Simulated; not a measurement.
# MnC3: from a guess to a relaxed structure, part 3 of 3

Where does this trial cell of MnC3 go when cell and atoms are let free?

DFT PBE, scalar-relativistic, plane waves, PAW. Earlier steps stand in the parts before.

**6. Changed: hubbard.sites [{species: Mn, l: d, u_eff: 8.0}], hubbard.double_counting fll, dr2_threshold 1.0e-11**

input.yaml reads:

```yaml
crystal:
  lattice:
    - [3.4753534917, 0.0, 0.0]
    - [-1.7376767459, 3.0097444109, 0.0]
    - [0.0, 0.0, 3.7073505139]
  atoms:
    - { symbol: Mn, position: [0.0, 0.0, 0.0] }
    - { symbol: C, position: [0.3333333333, 0.6666666667, 0.0] }
    - { symbol: C, position: [0.6666666667, 0.3333333333, 0.0] }
    - { symbol: C, position: [0.0, 0.0, 0.5] }
basis:
  ecutwfc: 420
kpoints:
  mp_grid: { grid: [18, 18, 12] }
hamiltonian:
  xc: pbe
  hubbard: { sites: [{ species: Mn, l: d, u_eff: 8.0 }], double_counting: fll }
scf:
  occupations: { method: gaussian, width: 0.1 }
  convergence: { dr2_threshold: 1.0e-11 }
output:
  forces: true
  eigenvalues: true
  stress: true
```

Launch:

```
> dft run input.yaml --threads 1 --pin off --max-ram 2560MiB --backend cpu --events-out ev --progress --plain --runs-dir out
```

Output, shortened:

```text
Warning: RAYON_NUM_THREADS=1 ignored (pool sized by the plan → 1); use --threads N
Mn: projections on atomic orbitals take those of the free atom [Ne] 3s2 3p6 3d5 4s2, of charge +0.00 (hamiltonian.pseudopotentials.projection_atoms); the dataset's partial waves leave at most 9.0e-7 of an orbital's norm unspanned inside its sphere
[...]
--- Stress (GPa, compression-positive) ---
       -2.021304       0.000000       0.000000
       -0.000000      -2.021304       0.000000
        0.000000       0.000000       1.115022
  P = ⅓ Tr σ = -0.9759 GPa (-9.759 kbar)
--- Band table (eV; the first three rows and the last of 259) ---
  k-point 0: bands = ["-68.6548", "-37.8130", "-37.2928", "-37.2928", "-5.0770", "0.4536", "3.4819", "3.4819", "5.6108", "6.2931", "9.0340", "9.0340", "9.6547", "9.6547", "12.1465", "12.9739", "13.1612", "13.9333"]
[...]
Occupation matrices written to <dir>
```

Wall time 22 s (1 thread of Intel Xeon at 2.70GHz, shared host); peak memory 0.58 GiB.

```
    run     ending                                        energy change  pressure (GPa)  gap (eV)  force (eV/Å)  cycles  time
 step 5  converged                                                    0             0.0      0.00          0.00       -  50 s
variant  converged  +2.41 eV/atom (U changed: no physical gain or loss)            -1.0      0.00          0.00      15  22 s
```

Changing the Hubbard U and convergence setting moves the energy by +2.41 eV/atom, and the pressure goes from 0.0 to -1.0 GPa. The U term adds an energy of its own, so the shift says nothing about which run is better.

**7. Outcome**

This closing draws on all 3 parts. Changes of volume or cell count from the first structure of part 1.

```
                              quantity                                                                       value
symmetry at the end (tolerance 0.05 Å)                                                space group P6/mmm (No. 191)
                     conventional cell  a = 3.475 Å, b = 3.475 Å, c = 3.707 Å, α = 90.00°, β = 90.00°, γ = 120.00°
                                volume                                                                9.69 Å³/atom
              energy over the elements                                                               +2.26 eV/atom
                       gap on the mesh                                                                none (metal)
```

In words: The space group P6/mmm (No. 191) is kept, and the volume per atom shrinks by 23.0 % from the first guess. With a positive formation energy it can't be a ground state. No finished test with a distortion of lower symmetry is shown, so the end may be a saddle point. A spin-polarised run here lost its starting moments, which speaks against magnetism, though one start doesn't rule it out. Other magnetic orders were not searched.
